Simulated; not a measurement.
# Si4B5F: from a guess to a relaxed structure, part 4 of 4

Where does this trial cell of Si4B5F go when cell and atoms are let free?

DFT PBE, scalar-relativistic, plane waves, PAW. Earlier steps stand in the parts before.

## 7. Changing settings: mp_grid.grid [12, 12, 9], n_extra_bands 2, ecutwfc left out

input.yaml reads:

```yaml
crystal:
  lattice:
    - [4.7662380382, 0.0, 0.0]
    - [0.0, 4.7662380382, 0.0]
    - [0.0, 0.0, 7.1741811278]
  atoms:
    - { symbol: Si, position: [0.7368752205, 0.7368752205, 0.4144810123] }
    - { symbol: Si, position: [0.2631247795, 0.2631247795, 0.4144810123] }
    - { symbol: Si, position: [0.2631247795, 0.7368752205, 0.4144810123] }
    - { symbol: Si, position: [0.7368752205, 0.2631247795, 0.4144810123] }
    - { symbol: B, position: [0.1969873998, 0.5, 0.6670571007] }
    - { symbol: B, position: [0.8030126002, 0.5, 0.6670571007] }
    - { symbol: B, position: [0.5, 0.1969873998, 0.6670571007] }
    - { symbol: B, position: [0.5, 0.8030126002, 0.6670571007] }
    - { symbol: B, position: [0.0, 0.0, 0.2715752124] }
    - { symbol: F, position: [0.0, 0.0, 0.081358486] }
kpoints:
  mp_grid: { grid: [12, 12, 9] }
hamiltonian:
  xc: pbe
scf:
  occupations: { method: gaussian, width: 0.1 }
  n_extra_bands: 2
output:
  forces: true
  eigenvalues: true
  stress: true
```

Launch:

```console
$ dft run input.yaml --threads 1 --pin off --max-ram 2560MiB --backend cpu --events-out ev --progress --plain --runs-dir out
```

Log, cut to the lines that bear on the results:

```text
Warning: RAYON_NUM_THREADS=1 ignored (pool sized by the plan → 1); use --threads N
scf.n_extra_bands = 2 over 19 filled bands (N_el = 38.0): the run solves 21 bands
[...]
Pseudopotentials: kind: paw
Pseudopotential: Si, paw, valence charge 4, recommended cutoff 420 eV (normal), Si.paw
Pseudopotential: B, paw, valence charge 3, recommended cutoff 420 eV (normal), B.paw
Pseudopotential: F, paw, valence charge 7, recommended cutoff 420 eV (normal), F.paw
[...]
--- Stress (GPa, compression-positive) ---
        0.062868       0.000000       0.000000
        0.000000       0.062868       0.000000
        0.000000       0.000000      -0.100981
  P = ⅓ Tr σ = 0.0083 GPa (0.083 kbar)
--- Band table (eV; the first three rows and the last of 140) ---
  k-point 0: bands = ["-21.3159", "-10.3559", "-6.4728", "-4.7090", "-4.7090", "-4.0696", "-3.8780", "-3.2391", "-2.4136", "-2.4136", "-0.3378", "-0.1452", "-0.1452", "0.6583", "0.7851", "1.5239", "1.6213", "1.6213", "5.2713", "5.6186", "5.6186"]
[...]
```

Wall time 33 s (1 thread of INTEL XEON PLATINUM 8581C at 2.10GHz (Emerald Rapids), shared host); peak memory 0.69 GiB.

| run | ending | energy change | pressure (GPa) | gap (eV) | force (eV/Å) | cycles | time |
| --- | --- | --- | --- | --- | --- | --- | --- |
| step 6 | converged | 0 | 0.0 | 0.00 | 0.01 | - | 3.6 min |
| variant | converged | +0.7 meV/atom | 0.0 | 0.00 | 0.02 | 8 | 33 s |

Changing the k-point mesh and band count moves the energy by +0.7 meV/atom. The energy is not variational in the mesh, so the sign tells nothing.

## 8. Relaxation repeated from the relaxed cell

input.yaml reads:

```yaml
crystal:
  lattice:
    - [4.7662380382, 0.0, 0.0]
    - [0.0, 4.7662380382, 0.0]
    - [0.0, 0.0, 7.1741811278]
  atoms:
    - { symbol: Si, position: [0.7368752205, 0.7368752205, 0.4144810123] }
    - { symbol: Si, position: [0.2631247795, 0.2631247795, 0.4144810123] }
    - { symbol: Si, position: [0.2631247795, 0.7368752205, 0.4144810123] }
    - { symbol: Si, position: [0.7368752205, 0.2631247795, 0.4144810123] }
    - { symbol: B, position: [0.1969873998, 0.5, 0.6670571007] }
    - { symbol: B, position: [0.8030126002, 0.5, 0.6670571007] }
    - { symbol: B, position: [0.5, 0.1969873998, 0.6670571007] }
    - { symbol: B, position: [0.5, 0.8030126002, 0.6670571007] }
    - { symbol: B, position: [0.0, 0.0, 0.2715752124] }
    - { symbol: F, position: [0.0, 0.0, 0.081358486] }
basis:
  ecutwfc: 420
kpoints:
  mp_grid: { grid: [8, 8, 6] }
hamiltonian:
  xc: pbe
scf:
  occupations: { method: gaussian, width: 0.1 }
output:
  forces: true
  stress: true
  eigenvalues: true
relax:
  adjacent_minimum: "off"
  f_tol: 0.01
  max_steps: 80
  cell: { stress_tol: 0.05 }
```

Launch:

```console
$ dft run input.yaml --threads 1 --pin off --max-ram 2560MiB --backend cpu --events-out ev --progress --plain --runs-dir out
```

Log:

```text
Warning: RAYON_NUM_THREADS=1 ignored (pool sized by the plan → 1); use --threads N
[... 10 set-up lines as earlier in the session ...]
Crystal: 10 atoms, lattice volume = 162.976 Å³
Basis set: ecut = 420 eV, 3183 PW (Γ), exchange–correlation on 64×64×96 points (8 copies of the dense FFT grid, shifted against one another)
Bands: 29, of which v1, the nominal top of the filled ones, is band 19 counted from 1 (18 counted from 0)
[... 1 set-up line as earlier in the session ...]
Space group: P4mm (ITA 99), of the structure as read, at distance tolerance 5.5e-5 Å
k-points: 60 of 384 (time reversal used)
[... 10 set-up lines as earlier in the session ...]
SCF iter   1: F=—  HF=-4124.128803 eV  |F-HF|=—  |Δ(HF+E_count)|=         —  Δρ=6.87e-3  dr2=2.18e-1  ethr=1.77e-3  ⟨swp⟩=8.8  Hψ=11164  notcnv=0  defer=6
preconditioner: auto → LDOS  [metal: Δε(μ)=0.006 eV  Ē_g=9.155 eV  σ=0.100 eV  W_gap=0.03  n_scr=28 (ndim 8)  ℏωp=17.5 eV  f_vac=0.175  D(μ)=1.37/eV (n_scr^D=2)  β→1.0]
SCF iter   2: F=—  HF=-4124.127457 eV  |F-HF|=—  |Δ(HF+E_count)|=   1.35e-3  Δρ=5.43e-3  dr2=1.89e-1  ethr=5.75e-4  ⟨swp⟩=3.0  Hψ=3971  notcnv=0  defer=166
SCF iter   3: F=—  HF=-4124.088521 eV  |F-HF|=—  |Δ(HF+E_count)|=   3.89e-2  Δρ=8.99e-4  dr2=3.02e-3  ethr=4.98e-4  ⟨swp⟩=2.2  Hψ=2838  notcnv=0  defer=166
SCF iter   4: F=—  HF=-4124.088051 eV  |F-HF|=—  |Δ(HF+E_count)|=   4.70e-4  Δρ=3.71e-4  dr2=4.66e-4  ethr=7.94e-6  ⟨swp⟩=2.0  Hψ=2647  notcnv=0  defer=166
SCF iter   5: F=—  HF=-4124.087997 eV  |F-HF|=—  |Δ(HF+E_count)|=   5.37e-5  Δρ=1.00e-4  dr2=2.36e-5  ethr=1.23e-6  ⟨swp⟩=2.4  Hψ=2569  notcnv=0  defer=166
SCF iter   6: F=—  HF=-4124.088067 eV  |F-HF|=—  |Δ(HF+E_count)|=   6.98e-5  Δρ=4.34e-5  dr2=2.29e-6  ethr=6.20e-8  ⟨swp⟩=2.4  Hψ=2778  notcnv=0  defer=166
SCF iter   7: F=—  HF=-4124.088068 eV  |F-HF|=—  |Δ(HF+E_count)|=   5.70e-7  Δρ=1.56e-5  dr2=3.21e-7  ethr=6.03e-9  ⟨swp⟩=2.0  Hψ=2678  notcnv=0  defer=166
SCF iter   8: F=-4124.088068 eV  HF=-4124.088068 eV  |F-HF|=1.77e-8  |Δ(HF+E_count)|=   9.15e-8  Δρ=3.01e-6  dr2=1.36e-8  ethr=2.63e-10  ⟨swp⟩=12.5  Hψ=9197  notcnv=0
SCF 1 converged in 8 iterations: F = -4124.088068 eV  dr2 = 1.36e-8
relax step   1: F+E_penalty+E_count = -4124.08806772 eV  Δ(F+E_penalty+E_count) = +0.000e0 eV  max|allowed force component| = 5.489e-3 eV/Å  Δτ_max = 0.0000 Å  P = +0.003 GPa  Ω = 162.976 Å³  (8 SCF iters, dr2 threshold 1.00e-7 eV, accepted)
[... 1 set-up line as earlier in the session ...]
Initial wavefunctions: pseudopotential atomic-orbital guess (no wavefunctions were taken with the density)
iter 1 solved again at ethr=1.27e-6 eV; its pass at ethr=3.10e-3 eV (dr2=4.82e-4 eV) is discarded
SCF iter   1: F=—  HF=-4124.088002 eV  |F-HF|=—  |Δ(HF+E_count)|=         —  Δρ=4.71e-6  dr2=2.36e-8  ethr=1.27e-6  ⟨swp⟩=3.2  Hψ=15776  notcnv=0
eigensolver tolerance schedule: the retry pair's looser diagonalisation over-reported the residual by 20447.95 of it (diagonalisation noise at an unbounded share of the residual, at the tolerance the schedule requests for it); recorded, not acted on — ethr = c·dr2/N_el stays at c = 1.0e-1
preconditioner: auto → LDOS  [metal: Δε(μ)=0.036 eV  Ē_g=9.169 eV  σ=0.100 eV  W_gap=0.20  n_scr=28 (ndim 8)  ℏωp=17.5 eV  f_vac=0.170  D(μ)=1.34/eV (n_scr^D=2)  β→1.0]
SCF iter   2: F=—  HF=-4124.088068 eV  |F-HF|=—  |Δ(HF+E_count)|=   6.62e-5  Δρ=6.38e-6  dr2=5.07e-8  ethr=6.20e-11  ⟨swp⟩=4.2  Hψ=5073  notcnv=0
SCF iter   3: F=—  HF=-4124.088068 eV  |F-HF|=—  |Δ(HF+E_count)|=   7.95e-9  Δρ=2.08e-6  dr2=3.36e-9  ethr=6.20e-11  ⟨swp⟩=2.0  Hψ=2880  notcnv=0
SCF iter   4: F=—  HF=-4124.088068 eV  |F-HF|=—  |Δ(HF+E_count)|=   2.36e-9  Δρ=1.38e-6  dr2=2.06e-9  ethr=8.84e-12  ⟨swp⟩=2.0  Hψ=2821  notcnv=0
SCF iter   5: F=—  HF=-4124.088068 eV  |F-HF|=—  |Δ(HF+E_count)|=  1.26e-10  Δρ=3.22e-7  dr2=4.35e-10  ethr=5.42e-12  ⟨swp⟩=2.0  Hψ=2819  notcnv=0
SCF iter   6: F=-4124.088068 eV  HF=-4124.088068 eV  |F-HF|=2.73e-12  |Δ(HF+E_count)|=  8.64e-11  Δρ=1.35e-7  dr2=2.33e-11  ethr=1.00e-12  ⟨swp⟩=5.7  Hψ=8138  notcnv=0
SCF 2 converged in 6 iterations: F = -4124.088068 eV  dr2 = 2.33e-11
relax step   2: F+E_penalty+E_count = -4124.08806772 eV  Δ(F+E_penalty+E_count) = -4.638e-9 eV  max|allowed force component| = 5.483e-3 eV/Å  Δτ_max = 0.0000 Å  P = +0.003 GPa  Ω = 162.976 Å³  stress off target by 1.58e-2 GPa  SCF on the basis re-selected at this cell (its energy is not comparable with the rows above)  (6 SCF iters)
basis re-selected at this cell: Δ(F+E_penalty+E_count) = -4.638e-9 eV, ΔP = -0.000 GPa vs the last step (what re-selecting the basis moved, of the pressure what is left beyond the Pulay correction that the steps carried, after the strain that the cell walked since its last selection, with what the two solves' SCF thresholds leave and, on support functions, any second-order correction that the steps lacked; it is no measure of the basis error at this ecutwfc). This SCF's stress stands 1.58e-2 GPa from its target on what of the cell is left free (relax.cell.stress_tol is 5.00e-2 GPa) and its largest allowed force component is 5.48e-3 eV/Å (relax.f_tol is 1.00e-2 eV/Å): within both
SCF converged after 6 iterations
Free energy (F): -4124.088068 eV
Harris-Foulkes:  -4124.088068 eV  (|F-HF|=2.73e-12)
Internal energy: -4124.081354 eV  (E = F + TS)
E sigma→0 (E₀):  -4124.084711 eV
Entropy (-TS):   -0.006714 eV (-0.671 meV/atom)
Fermi energy:    4.447634 eV
--- Per-component energies (eV) ---
  E_band       = -104.365340
  E_kinetic    = 601.686161
  E_local      = -1628.679171  (includes V_loc(G=0)·N_el)
  E_nonlocal   = 236.614327
  E_hartree    = 625.242503
  E_xc         = -457.855047
  E_vxc        = -475.562179  (∫ρ·V_xc dr)
  E_paw        = -2644.237037  (= ΣΔE_a)
  E_vpaw       = -88.911455  (= ΣTr[D̂ρ^β])
  E_aug_tail   = 0.002073  (compensation charges beyond the density's cutoff)
  E_ewald      = -856.855164
  E_smearing   = -0.006714  (= −TS)
  E_closure    = -0.000000  (closes the sum)
  Σ components = -4124.088068   (vs F -4124.088068, Δ=0.00e0)
--- Forces (eV/Å), atoms counted from 1 ---
  atom   1  Si     0.00198918     0.00198918     0.00008540
  atom   2  Si    -0.00198918    -0.00198918     0.00008540
  atom   3  Si    -0.00198918     0.00198918     0.00008540
  atom   4  Si     0.00198918    -0.00198918     0.00008540
  atom   5  B     -0.00091802     0.00000000    -0.00123039
  atom   6  B      0.00091802     0.00000000    -0.00123039
  atom   7  B      0.00000000    -0.00091802    -0.00123039
  atom   8  B      0.00000000     0.00091802    -0.00123039
  atom   9  B      0.00000000     0.00000000    -0.00092603
  atom  10  F      0.00000000     0.00000000     0.00547994
  max |Σ_I F_I| component: 2.61e-5 eV/Å
--- Stress (GPa, compression-positive) ---
       -0.003279       0.000000       0.000000
        0.000000      -0.003279       0.000000
        0.000000       0.000000       0.015816
  P = ⅓ Tr σ = 0.0031 GPa (0.031 kbar)
--- Band table (eV; the first three rows and the last of 60) ---
  k-point 0: bands = ["-21.3138", "-10.3583", "-6.4732", "-4.7109", "-4.7109", "-4.0709", "-3.8762", "-3.2422", "-2.4130", "-2.4130", "-0.3364", "-0.1450", "-0.1450", "0.6582", "0.7847", "1.5241", "1.6191", "1.6191", "5.2684", "5.6197", "5.6197", "5.7733", "6.0128", "6.2197", "6.8463", "6.8463", "8.2787", "10.1268", "10.3002"]
  k-point 1: bands = ["-21.3137", "-10.3588", "-6.4652", "-4.7090", "-4.7090", "-4.0705", "-3.9073", "-3.2320", "-2.4217", "-2.4217", "-0.3270", "-0.1331", "-0.1331", "0.6524", "0.8339", "1.5246", "1.6145", "1.6145", "5.2448", "5.6194", "5.6194", "5.8062", "5.9294", "6.2150", "6.8649", "6.8649", "8.0002", "10.2798", "10.2798"]
  k-point 2: bands = ["-21.3137", "-10.3600", "-6.4489", "-4.7051", "-4.7051", "-4.0695", "-3.9667", "-3.2140", "-2.4390", "-2.4390", "-0.3113", "-0.1093", "-0.1093", "0.6410", "0.9408", "1.5256", "1.6051", "1.6051", "5.1691", "5.6196", "5.6196", "5.7755", "5.8739", "6.2057", "6.9015", "6.9015", "7.6707", "10.2399", "10.2399"]
  k-point 59: bands = ["-21.3118", "-7.9674", "-7.5605", "-7.2292", "-7.2292", "-4.0338", "-3.1357", "-3.1357", "-2.6617", "-1.1635", "-1.1635", "-0.8264", "1.7388", "1.7388", "2.6403", "2.6513", "3.1130", "3.1130", "4.4188", "4.4188", "5.0423", "5.5902", "6.0613", "7.4474", "8.0663", "8.0663", "8.6356", "9.6067", "9.6067"]
--- Relaxed structure (1 steps of the walk, 1 accepted, 1 SCFs on fresh bases) ---
  F+E_penalty+E_count = -4124.08806772 eV   max|allowed force component| = 5.483e-3 eV/Å   (the final SCF, on the basis selected at the relaxed cell)
  cell:  # Å, volume = 162.9761 Å³
    - [4.7662380382, 0.0, 0.0]
    - [0.0, 4.7662380382, 0.0]
    - [0.0, 0.0, 7.1741811278]
  atoms:
    - { symbol: Si, position: [0.7368752204999999, 0.7368752204999999, 0.4144810123] }
    - { symbol: Si, position: [0.2631247795, 0.2631247795, 0.4144810123] }
    - { symbol: Si, position: [0.2631247795, 0.7368752204999999, 0.4144810123] }
    - { symbol: Si, position: [0.7368752204999999, 0.2631247795, 0.4144810123] }
    - { symbol: B, position: [0.1969873998, 0.5, 0.6670571006999999] }
    - { symbol: B, position: [0.8030126002, 0.5, 0.6670571006999999] }
    - { symbol: B, position: [0.5, 0.1969873998, 0.6670571006999999] }
    - { symbol: B, position: [0.5, 0.8030126002, 0.6670571006999999] }
    - { symbol: B, position: [0.0, 0.0, 0.2715752124] }
    - { symbol: F, position: [0.0, 0.0, 0.08135848599999998] }
```

Run time: 37 s. Hardware: 1 thread of INTEL XEON PLATINUM 8581C at 2.10GHz (Emerald Rapids), shared host; peak memory 0.58 GiB.

The steps of the relaxation:

```csv
step,E - E(step 1) (eV/cell),largest force component (eV/Å),pressure (GPa),volume (Å³)
1,0.0000,0.0055,0.00,162.98
2,0.0000,0.0055,0.00,162.98
```

Step 1 is the start. Step 2 repeats the geometry before it on a plane-wave basis chosen anew for that cell, so its energy need not be comparable with the rows above.

|  | before | after | change |
| --- | --- | --- | --- |
| a (Å) | 4.766 | 4.766 | 0.0 % |
| b (Å) | 4.766 | 4.766 | 0.0 % |
| c (Å) | 7.174 | 7.174 | 0.0 % |
| volume (Å³/atom) | 16.30 | 16.30 | 0.0 % |
| shortest distance (Å) | 1.365 | 1.365 | 0.0 % |
| space group (0.01 Å) | P4mm | P4mm | same |

Forces and stress were held to the start's 8 operations: a distortion of lower symmetry was not tested.

## 9. Variant: mp_grid.shift [0.5, 0.5, 0.5], mixing.algorithm msr1, mixing.beta 0.9

input.yaml, as its differences from that of step 8:

```diff
@@ -19,3 +19,3 @@
 kpoints:
-  mp_grid: { grid: [8, 8, 6] }
+  mp_grid: { grid: [8, 8, 6], shift: [0.5, 0.5, 0.5] }
 hamiltonian:
@@ -24,10 +24,6 @@
   occupations: { method: gaussian, width: 0.1 }
+  mixing: { algorithm: msr1, beta: 0.9 }
 output:
   forces: true
+  eigenvalues: true
   stress: true
-  eigenvalues: true
-relax:
-  adjacent_minimum: "off"
-  f_tol: 0.01
-  max_steps: 80
-  cell: { stress_tol: 0.05 }
```

Launch:

```console
$ dft run input.yaml --threads 1 --pin off --max-ram 2560MiB --backend cpu --events-out ev --progress --plain --runs-dir out
```

Log, cut to the lines that bear on the results:

```text
Warning: RAYON_NUM_THREADS=1 ignored (pool sized by the plan → 1); use --threads N
[...]
[... 5 set-up lines as earlier in the session ...]
[...]
Crystal: 10 atoms, lattice volume = 162.976 Å³
[...]
  atom   5  B      0.00377448    -0.00000000    -0.00902580
  atom   6  B     -0.00377448     0.00000000    -0.00902580
  atom   7  B     -0.00000000     0.00377448    -0.00902580
  atom   8  B     -0.00000000    -0.00377448    -0.00902580
[...]
--- Stress (GPa, compression-positive) ---
        0.045476       0.000000       0.000000
        0.000000       0.045476       0.000000
        0.000000       0.000000      -0.027207
  P = ⅓ Tr σ = 0.0212 GPa (0.212 kbar)
--- Band table (eV; the first three rows and the last of 30) ---
[... band rows left out ...]
[...]
```

Run time: 8.7 s. Hardware: 1 thread of INTEL XEON PLATINUM 8581C at 2.10GHz (Emerald Rapids), shared host; peak memory 0.45 GiB.

| run | ending | energy change | pressure (GPa) | gap (eV) | force (eV/Å) | cycles | time |
| --- | --- | --- | --- | --- | --- | --- | --- |
| step 8 | converged | 0 | 0.0 | 0.00 | 0.01 | - | 37 s |
| variant | converged | +1.5 meV/atom | 0.0 | 0.00 | 0.02 | 8 | 8.7 s |

Changing the k-point mesh and mixing moves the energy by +1.5 meV/atom. Mixing only sets the path, so the shift comes from the other change. The energy is not variational in the mesh, so the sign tells nothing. The other settings changed steer the path, not the converged energy, so the shift is the mesh's.

## 10. Outcome

This closing draws on all 4 parts. Changes of volume or cell count from the first structure of part 1.

```
                                                              quantity                                                                      value
                                symmetry at the end (tolerance 0.05 Å)                                                  space group P4mm (No. 99)
                                                     conventional cell  a = 4.766 Å, b = 4.766 Å, c = 7.174 Å, α = 90.00°, β = 90.00°, γ = 90.00°
                                                                volume                                                              16.30 Å³/atom
energy over the elements (uncorrected; H, N, O, F and Cl as molecules)                                                              +0.43 eV/atom
                                                       gap on the mesh                                                               none (metal)
```

**Reading.** The space group P4mm (No. 99) is kept, and the volume per atom grows by 41.6 % from the first guess. With a positive formation energy it can't be a ground state. No finished test with a distortion of lower symmetry is shown, so the end may be a saddle point. A spin-polarised run here lost its starting moments, which speaks against magnetism, though one start doesn't rule it out. Layers here are held mostly by dispersion, which this level lacks, so their spacing and the stiffness across them are unreliable there. Where forces pass 15 eV/Å atoms stand far too close, the PAW spheres overlap strongly and those numbers are rough. Other magnetic orders were not searched.
